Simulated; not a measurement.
# NiO2 (R-3m): further runs

Runs on NiO2. Level: PBEsol. Tasks: band structure.

All numbers are computed with an electronic-structure code; they aren't measurements. Logs are shortened: lines on timing, memory, paths and dates and some standing lists are left out, and cuts for length are marked.

## Step 1: The crystal as given

The structure is trigonal, space group R-3m (No. 166). The conventional cell has a = 2.804 Å, b = 2.804 Å, c = 20.923 Å, α = 90.00°, β = 90.00°, γ = 120.00°. Ni (site symmetry -3m) is surrounded by 6 O at 1.88 Å. O (site symmetry 3m) is surrounded by 3 Ni at 1.88 Å.

The cell comes from a database or a generator and needn't be the stable form of this composition.

## Step 2: Band structure, PBEsol, collinear spin, ferromagnetic start

input.yaml

```yaml
crystal:
  lattice:
    - [1.4021288975, 0.8095194964, 6.9742947559]
    - [-1.4021288975, 0.8095194964, 6.9742947559]
    - [0.0, -1.6190389928, 6.9742947559]
  atoms:
    - { symbol: Ni, position: [0.0, 0.0, 0.0], spin: 1.0 }
    - { symbol: O, position: [0.378789, 0.378789, 0.378789] }
    - { symbol: O, position: [0.621211, 0.621211, 0.621211] }
hamiltonian:
  xc: pbesol
  pseudopotentials: { kind: paw }
magnetization:
  spin_polarized: true
kpoints:
  mp_grid: { grid: [11, 11, 11] }
  band_path:
    path:
      - [[0.0, 0.0, 0.0], [0.5, 0.0, 0.0], [0.5, 0.175648454, -0.175648454]]
      - [[0.824351546, 0.5, 0.175648454], [0.5, 0.5, 0.5], [0.0, 0.0, 0.0], [0.337824227, 0.0, -0.337824227]]
      - [[0.662175773, 0.337824227, 0.0], [0.5, 0.5, 0.0], [0.662175773, 0.662175773, 0.175648454], [0.5, 0.5, 0.5]]
      - [[0.5, 0.0, 0.0], [0.824351546, 0.337824227, 0.337824227]]
    npoints: 14
scf:
  occupations: { method: fermi_dirac, width: 0.05 }
  n_extra_bands: 7
output:
  forces: true
  stress: true
  eigenvalues: true
  fatbands: true
  write_density: true
  write_potential: true
  elf: true
  volumetric_format: npy
```

Potentials or basis: built-in PAW.

Run with:

```sh
$ dft run input.yaml --threads 2 --pin off --max-ram 5632MiB --backend cpu --events-out ev --progress --plain --runs-dir out
```

Output:

```text
Warning: RAYON_NUM_THREADS=2 ignored (pool sized by the plan → 2); use --threads N
basis.fft_grid_basis auto: the FFT boxes are laid along the combinations [[1, -1, 0], [0, 1, 0], [0, -1, 1]] of the cell's own vectors, 2.804, 7.160 and 2.804 Å long. The dense box has 20×48×20 points. Along the cell's own vectors, as sized, it would have 48×48×48, 5.76 times as many. Of the 12 symmetry operations that the crystal satisfies within crystal.symmetry.tolerance (time reversal apart; of a slab, those that keep its plane) the dense box along the cell's own vectors carries 12, and the one as laid loses 8 of those. basis.fft_grid_basis: typed keeps the cell's own vectors: state it where this run's energies or levels are differenced outside the engine with another run's, or held beside a run that keeps those vectors. Those combinations have planes normal to reciprocal vector 3, as the cell's own vectors have. Each planar average written beside output.write_density, output.write_potential has a row for each plane of the box: 20. The volumetric files lie along those combinations, not along the cell's own vectors: a cube or XSF file states them, and fields.json those of NumPy files.
scf.n_extra_bands = 7 over 15 filled bands (N_el = 30.0): the run solves 22 bands
Engine: dft, x86_64-unknown-linux-gnu
Pseudopotentials: kind: paw
Pseudopotential: Ni, paw, valence charge 18, recommended cutoff 420 eV (normal), Ni.paw
Pseudopotential: O, paw, valence charge 6, recommended cutoff 420 eV (normal), O.paw
Functional definition: PBEsol
  exchange = pbesol_x
  correlation = pbesol_c
Crystal: 3 atoms, lattice volume = 47.497 Å³
Basis set: ecut = 420 eV, 941 PW (Γ), FFT grids on a1−a2, a2, −a2+a3, exchange–correlation on 40×96×40 points (8 copies of the dense FFT grid, shifted against one another)
Bands: 22, of which v1, the nominal top of the filled ones, is band 15 counted from 1 (14 counted from 0)
Symmetry: 12 space group operations
Space group: R-3m (ITA 166), of the structure as read, at distance tolerance 3.6e-5 Å
Magnetic group: BNS 166.97 (UNI 1327), of the structure as read, at distance tolerance 3.6e-5 Å
k-points: 146 of 1331
Non-local potential: Ni, projectors of the file, l = 0: 3, l = 1: 2, l = 2: 3, l = 3: 1
Non-local potential: O, projectors of the file, l = 0: 2, l = 1: 2, l = 2: 1
PAW form: soft (Blöchl's): semilocal exchange-correlation on the pseudo side does not see the compensation charge
PAW frozen core: Ni, regenerated for the run's functional, and the local potential with it (the file was generated under x = pbe(κ = 0.804, μ = 0.2195149727645171), c = pbe(β = 0.06672455060314922))
PAW frozen core: O, regenerated for the run's functional, and the local potential with it (the file was generated under x = pbe(κ = 0.804, μ = 0.2195149727645171), c = pbe(β = 0.06672455060314922))
PAW one-centre angular grid: Ni, 590 points (default); XC on 64 Gauss nodes
PAW one-centre angular grid: O, 110 points (default); XC on 64 Gauss nodes
Initial density: superposition of atomic densities (chi_scale 0.1, normalization cell, long waves kept (reshape's long-wave potential 0.55 eV rms))
Starting moments: Σ|m| = 1 μB on 1 of 3 sites
Initial wavefunctions: pseudopotential atomic-orbital guess
Functional: x = pbesol(κ = 0.804, μ = 0.12345679012345678), c = pbesol(β = 0.046)
SCF iter   1: F=—  HF=-6923.100570 eV  |F-HF|=—  |Δ(HF+E_count)|=         —  Δρ=1.33e-1 (↑4.33e-2 ↓1.33e-1)  dr2=8.64e0  dr2_m=1.82e0  M=0.000 μB ∫|m|=0.104 μB  β_m=0.30  ethr=3.10e-3  ⟨swp⟩=6.3  Hψ=31741  notcnv=0  defer=14
Mixer restart at iter 1: flushing history
preconditioner: auto → none  [insulator: Δε(μ)=1.258 eV  Ē_g=15.950 eV  σ=0.050 eV  W_gap=1.00  n_scr=4 (ndim 8)  ℏωp=25.3 eV  f_vac=0.405  D(μ)=0.00/eV (n_scr^D=0)  ε∞_Penn≈3.5]
SCF iter   2: F=—  HF=-6924.873495 eV  |F-HF|=—  |Δ(HF+E_count)|=    1.77e0  Δρ=1.03e-1 (↑1.03e-1 ↓4.09e-2)  dr2=3.71e0  dr2_m=9.47e-1  M=0.000 μB ∫|m|=0.075 μB  β_m=0.27  ethr=3.10e-3  ⟨swp⟩=3.9  Hψ=17614  notcnv=0  defer=424
SCF iter   3: F=—  HF=-6923.519529 eV  |F-HF|=—  |Δ(HF+E_count)|=    1.35e0  Δρ=5.20e-2 (↑3.68e-2 ↓5.20e-2)  dr2=4.31e-1  dr2_m=6.42e-1  M=0.000 μB ∫|m|=0.074 μB  β_m=0.35  ethr=3.10e-3  ⟨swp⟩=3.5  Hψ=14859  notcnv=0  defer=340
SCF iter   4: F=—  HF=-6923.753168 eV  |F-HF|=—  |Δ(HF+E_count)|=   2.34e-1  Δρ=1.78e-2 (↑1.29e-2 ↓1.78e-2)  dr2=4.19e-2  dr2_m=8.50e-2  M=0.000 μB ∫|m|=0.037 μB  β_m=0.44  ethr=1.44e-3  ⟨swp⟩=2.2  Hψ=10347  notcnv=0  defer=379
SCF iter   5: F=—  HF=-6923.814926 eV  |F-HF|=—  |Δ(HF+E_count)|=   6.18e-2  Δρ=2.74e-3 (↑2.00e-3 ↓2.74e-3)  dr2=7.66e-4  dr2_m=2.25e-3  M=0.000 μB ∫|m|=0.015 μB  β_m=0.72  ethr=1.40e-4  ⟨swp⟩=2.5  Hψ=11503  notcnv=0  defer=386
SCF iter   6: F=—  HF=-6923.819314 eV  |F-HF|=—  |Δ(HF+E_count)|=   4.39e-3  Δρ=1.01e-3 (↑5.85e-4 ↓1.01e-3)  dr2=8.86e-4  dr2_m=2.20e-5  M=-0.000 μB ∫|m|=0.003 μB  β_m=0.78  ethr=2.55e-6  ⟨swp⟩=2.3  Hψ=11936  notcnv=0  defer=384
SCF iter   7: F=—  HF=-6923.819270 eV  |F-HF|=—  |Δ(HF+E_count)|=   4.47e-5  Δρ=3.33e-4 (↑1.99e-4 ↓3.33e-4)  dr2=8.89e-5  dr2_m=2.91e-6  M=-0.000 μB ∫|m|=0.001 μB  β_m=0.85  ethr=2.55e-6  ⟨swp⟩=1.0  Hψ=6435  notcnv=0  defer=384
SCF iter   8: F=—  HF=-6923.819237 eV  |F-HF|=—  |Δ(HF+E_count)|=   3.28e-5  Δρ=9.94e-5 (↑9.94e-5 ↓7.69e-5)  dr2=9.83e-6  dr2_m=1.71e-7  M=-0.000 μB ∫|m|=0.000 μB  β_m=0.79  ethr=2.96e-7  ⟨swp⟩=2.5  Hψ=9329  notcnv=0  defer=384
SCF iter   9: F=—  HF=-6923.819236 eV  |F-HF|=—  |Δ(HF+E_count)|=   1.10e-6  Δρ=4.00e-5 (↑4.00e-5 ↓2.20e-5)  dr2=1.56e-6  dr2_m=4.40e-8  M=-0.000 μB ∫|m|=0.000 μB  β_m=0.76  ethr=3.28e-8  ⟨swp⟩=2.5  Hψ=8606  notcnv=0  defer=384
SCF iter  10: F=—  HF=-6923.819236 eV  |F-HF|=—  |Δ(HF+E_count)|=   4.61e-8  Δρ=1.19e-5 (↑1.19e-5 ↓4.84e-6)  dr2=8.06e-8  dr2_m=8.66e-9  M=-0.000 μB ∫|m|=0.000 μB  β_m=0.72  ethr=5.20e-9  ⟨swp⟩=2.3  Hψ=8438  notcnv=0  defer=384
SCF iter  11: F=—  HF=-6923.819236 eV  |F-HF|=—  |Δ(HF+E_count)|=   7.56e-9  Δρ=4.46e-6 (↑3.47e-6 ↓4.46e-6)  dr2=2.03e-8  dr2_m=1.65e-10  M=-0.000 μB ∫|m|=0.000 μB  β_m=0.60  ethr=2.69e-10  ⟨swp⟩=2.3  Hψ=10664  notcnv=0  defer=384
SCF iter  12: F=—  HF=-6923.819236 eV  |F-HF|=—  |Δ(HF+E_count)|=   3.45e-9  Δρ=1.05e-6 (↑6.60e-7 ↓1.05e-6)  dr2=8.58e-10  dr2_m=3.05e-11  M=-0.000 μB ∫|m|=0.000 μB  β_m=0.80  ethr=6.78e-11  ⟨swp⟩=13.7  Hψ=45485  notcnv=0
SCF iter  13: F=-6923.819236 eV  HF=-6923.819236 eV  |F-HF|=7.28e-12  |Δ(HF+E_count)|=  1.08e-10  Δρ=1.01e-7 (↑9.07e-8 ↓1.01e-7)  dr2=5.90e-12  dr2_m=1.02e-12  M=-0.000 μB ∫|m|=0.000 μB  ethr=2.86e-12  ⟨swp⟩=6.9  Hψ=29113  notcnv=0
SCF 1 converged in 13 iterations: F = -6923.819236 eV  dr2 = 5.90e-12
WARN: the starting moments were not kept: the SCF closed with an absolute magnetisation of 1.1e-6 μB, where they sum to 1 μB in size (1 site). That is at most 0.1 of that sum. Measured as dr2_m measures the in/out step, that magnetisation stands 9.3e-13 eV from none, at or under the dr2_threshold of 1.0e-7 eV: it is no larger than a step whose dr2_m would equal this threshold. The system may hold no moment; this SCF shows only that its start led to no more than that. To try another start: raise the starting moments (crystal.atoms[].spin, magnetization.per_species, magnetization.initial_magnetization, or on a non-collinear deck that types none of these the spinor_matrix: blocks that start its atoms; where the total moment is fixed, keep their sum and leave initial_magnetization as it is; typed ones take the place of any that the run laid by itself, positive ones on a crystal's lanthanoids without a Hubbard term where scf.initial_density.shell_occupations: [] is typed) or, if the notice of its spin-set hold's release reads "site moments contracting" or "site moments show no strong build", lengthen the hold (scf.mixing.spin_hold: { on: { confirm: 4 } }). Each may lead to a state that holds a moment. A second SCF, from the converged charge density, with the starting moments and any scf.initial_density.shell_occupations laid on it anew, would have followed, and was not run: the deck does not ask for one (magnetization.retry_lost_moments is false, the default). To let it run, set magnetization.retry_lost_moments: true and run the deck again, where that key's refused combinations let it; where memory then withholds it, that run's warning says so.
WARN: The output density's exchange-correlation potential varies sharply where the density is thin. Do not read a vacuum level from v_tot or v_xc, or from such a field of the output density. On a cell that repeats whose density bears no net charge and no dipole along the vacuum's axis use v_es (v_loc + v_h of the components); under efield.dipole_correction with no amplitude use v_es + v_field, which holds any external_charges[].barrier, or the levels of the report's work_function block, which leave it out; under a non-zero efield.amplitude the vacuum is tilted and has no level; on a cell that repeats and bears such a dipole with no correction it is tilted too, and efield.dipole_correction with no amplitude gives each side of its ramp a level where efield: is served; in a cell that repeats whose density bears a net charge (total_charge, or a fill off its count) it is curved and has none; of a slab under crystal.periodic whose density bears no net charge use v_es, which has a level on each side, short of where the two are joined; of another it falls or rises all the way out and has none; of a slab beside external_charges read slab_vacuum_level instead, which it has where they leave it neutral. The grid or the basis barely resolves most such structure, and the values can differ between equally converged runs; as a rule a tighter scf.convergence.dr2_threshold does not remove it. Where the density itself ripples (under the LDA too) a higher basis.ecutwfc lessens it. The files hold the spikes' plane waves up to the density's cutoff. Files: v_tot_of_output_density and the like, and their columns of v_z.tsv (output.write_potential); v_xc_of_output_density and the like, and their columns of v_comp_z.tsv (output.write_potential_components). Measured: with its Gaussian average of σ = 0.25 Å subtracted twice, the exchange-correlation potential is over 0.1 eV at 1808 of the grid points where the equally averaged density (valence and model cores) is under 1e-3 e/Å³, and 1.64 eV at the most among them, at an averaged density of 8.9e-4 e/Å³. The input density's (outcome.potential() and, of a run that writes arrays, v_tot and v_xc) is over 0.1 eV, so measured, at 1808 points of its own thin density, 1.64 eV at the most. See output.write_potential in the manual, Limitations
NSCF: frozen V_eff on 130 k-points
SCF converged after 13 iterations
Magnetization: -0.0000 μB (15.0000 up, 15.0000 down)
Absolute magnetization: 0.0000 μB (∫|ρ↑−ρ↓|, with the PAW one-centre terms)
Spin contamination: 0.0000 ħ² per cell (⟨S²⟩ above its minimum at these occupations)
Per-site moments (μB) at R_I (Å): [(4.4194372710175133e-7, 0.7745569663953489), (-2.854595632381752e-7, 0.7745569663953489), (-2.8545956318982767e-7, 0.7745569663953493)]
Free energy (F): -6923.819236 eV
Harris-Foulkes:  -6923.819236 eV  (|F-HF|=7.28e-12)
Internal energy: -6923.819235 eV  (E = F + TS)
E sigma→0 (E₀):  -6923.819235 eV
Entropy (-TS):   -0.000001 eV (-0.000 meV/atom)
Fermi energy:    2.525331 eV
--- Per-component energies (eV) ---
  E_band       = -658.513773
  E_kinetic    = 622.048626
  E_local      = -9967.154959  (includes V_loc(G=0)·N_el)
  E_nonlocal   = 723.515552
  E_hartree    = 4415.262500
  E_xc         = -228.376763
  E_vxc        = -293.862861  (∫ρ·V_xc dr)
  E_paw        = -1887.718666  (= ΣΔE_a)
  E_vpaw       = -573.590074  (= ΣTr[D̂ρ^β])
  E_aug_tail   = 0.004729  (compensation charges beyond the density's cutoff)
  E_ewald      = -601.668119
  E_core_change = 0.267865  (= ΣΔE_core)
  E_smearing   = -0.000001  (= −TS)
  E_closure    = -0.000000  (closes the sum)
  Σ components = -6923.819236   (vs F -6923.819236, Δ=0.00e0)
--- Forces (eV/Å), atoms counted from 1 ---
  atom   1  Ni    -0.00000000     0.00000000    -0.00000000
  atom   2  O      0.00000000    -0.00000000    -0.50180601
  atom   3  O      0.00000000     0.00000000     0.50180601
  max |Σ_I F_I| component: 1.11e-16 eV/Å
--- Stress (GPa, compression-positive) ---
       -4.095005       0.000000       0.000000
        0.000000      -4.095005      -0.000000
        0.000000      -0.000000      -3.238548
  P = ⅓ Tr σ = -3.8095 GPa (-38.095 kbar)
--- Band table (eV; the first three rows and the last of 292) ---
  k-point 0 ↑: bands = ["-101.8289", "-62.4042", "-62.4042", "-62.1397", "-17.4309", "-15.1246", "-3.4266", "-3.4266", "-3.3976", "-0.0404", "-0.0404", "0.6577", "0.9582", "0.9582", "1.7846", "4.2518", "4.2518", "8.8842", "12.1946", "12.3658", "15.4783", "21.5817"]
  k-point 1 ↑: bands = ["-101.8285", "-62.4082", "-62.4052", "-62.1391", "-17.3227", "-15.1271", "-3.4960", "-3.3602", "-3.2851", "-0.4016", "-0.2715", "0.7687", "0.8786", "1.1235", "1.8608", "3.9769", "4.1885", "9.1785", "12.4295", "12.7001", "15.7379", "20.7538"]
  k-point 2 ↑: bands = ["-101.8275", "-62.4189", "-62.4078", "-62.1376", "-17.0173", "-15.1387", "-3.6255", "-3.1820", "-2.9822", "-1.3104", "-0.6590", "0.6402", "1.1999", "1.2907", "1.8381", "3.3979", "4.0694", "9.9414", "13.0374", "13.5172", "16.4804", "19.1553"]
  k-point 145 ↓: bands = ["-101.8285", "-62.4082", "-62.4052", "-62.1391", "-17.3224", "-15.1277", "-3.4970", "-3.3601", "-3.2729", "-0.4017", "-0.2715", "0.7509", "0.8504", "1.1233", "1.8780", "3.9747", "4.1885", "9.8943", "10.6976", "13.5879", "16.0696", "20.7616"]
```

It took 38 s on 2 threads of Intel Xeon at 2.50GHz (Skylake/Cascade Lake), shared host; peak memory 0.53 GiB.

What came out:

```yaml
Free_energy: -6923.8192 eV
Pressure: -3.8 GPa
Largest_force: 0.502 eV/Å
Band_gap_on_the_k_mesh: 1.25 eV, indirect (least direct gap 1.52 eV)
Band_gap_along_the_path: 1.25 eV, indirect (least direct gap 1.45 eV)
Net_moment: 0.00 μB per cell
Absolute_moment: 0.00 μB per cell
```

Forces in eV/Å, atoms in the order of the input:
```
Ni   0.000  0.000  0.000
O    0.000  0.000 -0.502
O    0.000  0.000  0.502
```

Levels at the corners of the path, in eV from the valence-band top:
Spin up:
```csv
point,band 11,band 12,band 13,band 14,band 15,band 16,band 17,band 18,band 19,band 20
Γ,-1.93,-1.24,-0.94,-0.94,-0.11,2.36,2.36,6.99,10.30,10.47
L,-2.58,-1.71,-1.54,-1.48,-0.88,1.73,2.25,12.02,12.65,13.45
B1,-3.26,-2.69,-1.60,-0.64,-0.56,1.60,1.61,14.09,14.38,14.91
B,-3.26,-2.69,-1.60,-0.64,-0.56,1.60,1.61,14.09,14.38,14.91
Z,-1.93,-1.29,-0.94,-0.94,-0.09,2.36,2.36,7.82,8.42,11.29
Γ,-1.93,-1.24,-0.94,-0.94,-0.11,2.36,2.36,6.99,10.30,10.47
X,-3.27,-2.70,-1.61,-0.62,-0.58,1.60,1.61,14.20,14.35,14.91
Q,-3.27,-2.70,-1.61,-0.62,-0.58,1.60,1.61,14.20,14.35,14.91
F,-2.58,-1.71,-1.54,-1.48,-0.88,1.72,2.25,12.27,12.79,13.10
P1,-2.58,-1.72,-1.53,-1.47,-0.87,1.72,2.25,12.05,12.89,13.22
Z,-1.93,-1.29,-0.94,-0.94,-0.09,2.36,2.36,7.82,8.42,11.29
L,-2.58,-1.71,-1.54,-1.48,-0.88,1.73,2.25,12.02,12.65,13.45
P,-2.58,-1.72,-1.53,-1.47,-0.87,1.72,2.25,12.05,12.89,13.22
```
Spin down:
```
point  band 11  band 12  band 13  band 14  band 15  band 16  band 17  band 18  band 19  band 20
    Γ    -1.93    -1.24    -0.94    -0.94    -0.11     2.36     2.36     6.99    10.30    10.47
    L    -2.58    -1.71    -1.54    -1.48    -0.88     1.73     2.25    12.02    12.65    13.45
   B1    -3.26    -2.69    -1.60    -0.64    -0.56     1.60     1.61    14.09    14.38    14.91
    B    -3.26    -2.69    -1.60    -0.64    -0.56     1.60     1.61    14.09    14.38    14.91
    Z    -1.93    -1.29    -0.94    -0.94    -0.09     2.36     2.36     7.82     8.42    11.29
    Γ    -1.93    -1.24    -0.94    -0.94    -0.11     2.36     2.36     6.99    10.30    10.47
    X    -3.27    -2.70    -1.61    -0.62    -0.58     1.60     1.61    14.20    14.35    14.91
    Q    -3.27    -2.70    -1.61    -0.62    -0.58     1.60     1.61    14.20    14.35    14.91
    F    -2.58    -1.71    -1.54    -1.48    -0.88     1.72     2.25    12.27    12.79    13.10
   P1    -2.58    -1.72    -1.53    -1.47    -0.87     1.72     2.25    12.05    12.89    13.22
    Z    -1.93    -1.29    -0.94    -0.94    -0.09     2.36     2.36     7.82     8.42    11.29
    L    -2.58    -1.71    -1.54    -1.48    -0.88     1.73     2.25    12.02    12.65    13.45
    P    -2.58    -1.72    -1.53    -1.47    -0.87     1.72     2.25    12.05    12.89    13.22
```

Caveat: the pressure holds a Pulay correction of +0.6 GPa for the finite cutoff; the PAW data sets come from PBE, with cores solved anew for the run's functional, which leaves a small shift of forces and pressure; the starting moments weren't kept. As with any semilocal functional, this PBEsol gap is likely too small.

(Continued in part 2 of 2.)
